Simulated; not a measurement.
# SiHCl2O2 (SMILES [O][Si](O)(Cl)Cl): UCCSD/cc-pVDZ

What is the vertical doublet–quartet gap of SiHCl2O2 at UCCSD/cc-pVDZ? 

The calculation is run with an electronic-structure code.

58 further runs of the same task are left out: 7 that didn't finish, 51 set aside as unsound or not needed. Runs told in other sessions of the task aren't counted.

## 1. The system as given

SiHCl2O2 has 6 atoms, charge 0, and is taken as a doublet. As SMILES, `[O][Si](O)(Cl)Cl`. Geometry: relaxed at PBE0-D4/def2-TZVP. This is one conformer, not always the lowest.

Bond lengths: O1–Si2 1.648 Å, Si2–O3 1.616 Å, Si2–Cl4 2.015 Å, Si2–Cl5 2.031 Å, O3–H6 0.960 Å. Angles: O1–Si2–O3 113.7°, O1–Si2–Cl4 113.2°, O1–Si2–Cl5 98.7°, O3–Si2–Cl4 105.7°, O3–Si2–Cl5 114.0°, Cl4–Si2–Cl5 111.7°, Si2–O3–H6 117.6°.

## 2. A single-point energy at UCCSD/cc-pVDZ

Input file run.yaml:

```yaml
crystal:
  periodic: [false, false, false]
  atoms:
    - {symbol: O, position_ang: [-1.226100, 0.180900, 1.211600]}
    - {symbol: Si, position_ang: [-0.270900, 0.041200, -0.123700]}
    - {symbol: O, position_ang: [1.051900, -0.855800, 0.114900]}
    - {symbol: Cl, position_ang: [-1.218400, -0.789200, -1.696000]}
    - {symbol: Cl, position_ang: [0.111400, 2.012000, -0.434200]}
    - {symbol: H, position_ang: [1.594100, -0.653200, 0.881200]}
basis:
  gaussian: {orbitals: cc-pVDZ}
scf: {omitted_lower_state_checks: [cluster_reference, increment]}
correlation: {method: ccsd, frozen_orbitals: {Cl: 5, H: 0, O: 1, Si: 5}}
magnetization: {spin_polarized: true, initial_magnetization: 1}
accuracy: high
total_charge: 0
```

Command:

```bash
$ dft run run.yaml --threads 1 --pin off --max-ram 3480MiB --events-out events.jsonl --progress --plain --runs-dir runs
```

The log of the run, cut to the lines that bear on the results:

```text
Warning: RAYON_NUM_THREADS=1 ignored (pool sized by the plan → 1); use --threads N
Functional definition: HF
  name "HF"
[...]
1913 factors; integrals over basis functions are off by at most 3.6e-9 eV
[...]
mean field -36963.73308615 eV, -1358.3921359978 hartree, gradient 1.6e-8 eV, S^2 0.755471; 5 other end points of the search recorded, 0 dependent functions left out
17 core orbitals not correlated: weight in the atoms' cores, before any rotation towards them, 1.000 or more for the frozen orbitals, at most 0.000 for the correlated occupied ones
reference -36963.73308615 eV, -1358.3921359978 hartree; 16, 15 occupied and 54, 55 virtual orbitals, 1913 factors
second order -18.43746699 eV of doubles, -0.00000000 eV of singles
cycle   1  -19.07631388 eV  change   -6.4e-1 eV  update   8.9e-2
[...]
cycle  35  -19.53666407 eV  change    1.3e-9 eV  update   2.0e-9
Total energy: -36983.26975022 eV, -1359.1100951600 hartree
Checks for a lower state left out: cluster_reference, increment
```

Wall time 92 s (1 thread of Arm Neoverse V2, shared host); peak memory 0.8 GiB.

## 3. The quartet

Input file molecule.yaml:

```yaml
basis:
  gaussian: {orbitals: cc-pVDZ}
crystal:
  periodic: [false, false, false]
  atoms:
    - {symbol: O, position_ang: [-1.226100, 0.180900, 1.211600]}
    - {symbol: Si, position_ang: [-0.270900, 0.041200, -0.123700]}
    - {symbol: O, position_ang: [1.051900, -0.855800, 0.114900]}
    - {symbol: Cl, position_ang: [-1.218400, -0.789200, -1.696000]}
    - {symbol: Cl, position_ang: [0.111400, 2.012000, -0.434200]}
    - {symbol: H, position_ang: [1.594100, -0.653200, 0.881200]}
accuracy: high
scf: {omitted_lower_state_checks: [cluster_reference, increment]}
correlation: {method: ccsd, frozen_orbitals: {Cl: 5, H: 0, O: 1, Si: 5}}
magnetization: {spin_polarized: true, initial_magnetization: 3}
```

Command:

```bash
$ dft run molecule.yaml --threads 1 --pin off --max-ram 3480MiB --events-out events.jsonl --progress --plain --runs-dir runs
```

The log of the run, cut to the lines that bear on the results:

```text
Warning: RAYON_NUM_THREADS=1 ignored (pool sized by the plan → 1); use --threads N
[... 2 set-up lines as earlier in the session ...]
[...]
1913 factors; integrals over basis functions are off by at most 3.6e-9 eV
[...]
mean field -36955.53455384 eV, -1358.0908454927 hartree, gradient 8.0e-8 eV, S^2 3.763186; 22 other end points of the search recorded, 0 dependent functions left out
17 core orbitals not correlated: weight in the atoms' cores, before any rotation towards them, 1.000 or more for the frozen orbitals, at most 0.000 for the correlated occupied ones
reference -36955.53455384 eV, -1358.0908454927 hartree; 17, 14 occupied and 53, 56 virtual orbitals, 1913 factors
second order -17.47666901 eV of doubles, -0.00000000 eV of singles
cycle   1  -18.33691698 eV  change   -8.6e-1 eV  update   1.1e-1
[...]
cycle  63  -18.94257934 eV  change    1.1e-9 eV  update   3.6e-9
Total energy: -36974.47713318 eV, -1358.7869724437 hartree
Checks for a lower state left out: cluster_reference, increment
```

It took 2.9 min on 1 thread of Arm Neoverse V2, shared host; peak memory 0.8 GiB.

## 4. Outcome

Level: UCCSD/cc-pVDZ, 17 core orbitals frozen.

| quantity | value |
| --- | --- |
| doublet: total energy | -1359.11010 Eh |
| doublet: correlation energy (17 core orbitals frozen) | -718.0 mEh |
| doublet: ⟨S²⟩ of the reference determinant | 0.755 |
| doublet: T1 diagnostic | 0.014 |
| quartet: total energy | -1358.78697 Eh |
| quartet: correlation energy (17 core orbitals frozen) | -696.1 mEh |
| quartet: ⟨S²⟩ of the reference determinant | 3.763 |
| quartet: T1 diagnostic | 0.038 |
| vertical energy of the quartet above the doublet | 8.793 eV |

In words: At this shape the quartet lies 8.79 eV (203 kcal/mol) above the doublet.
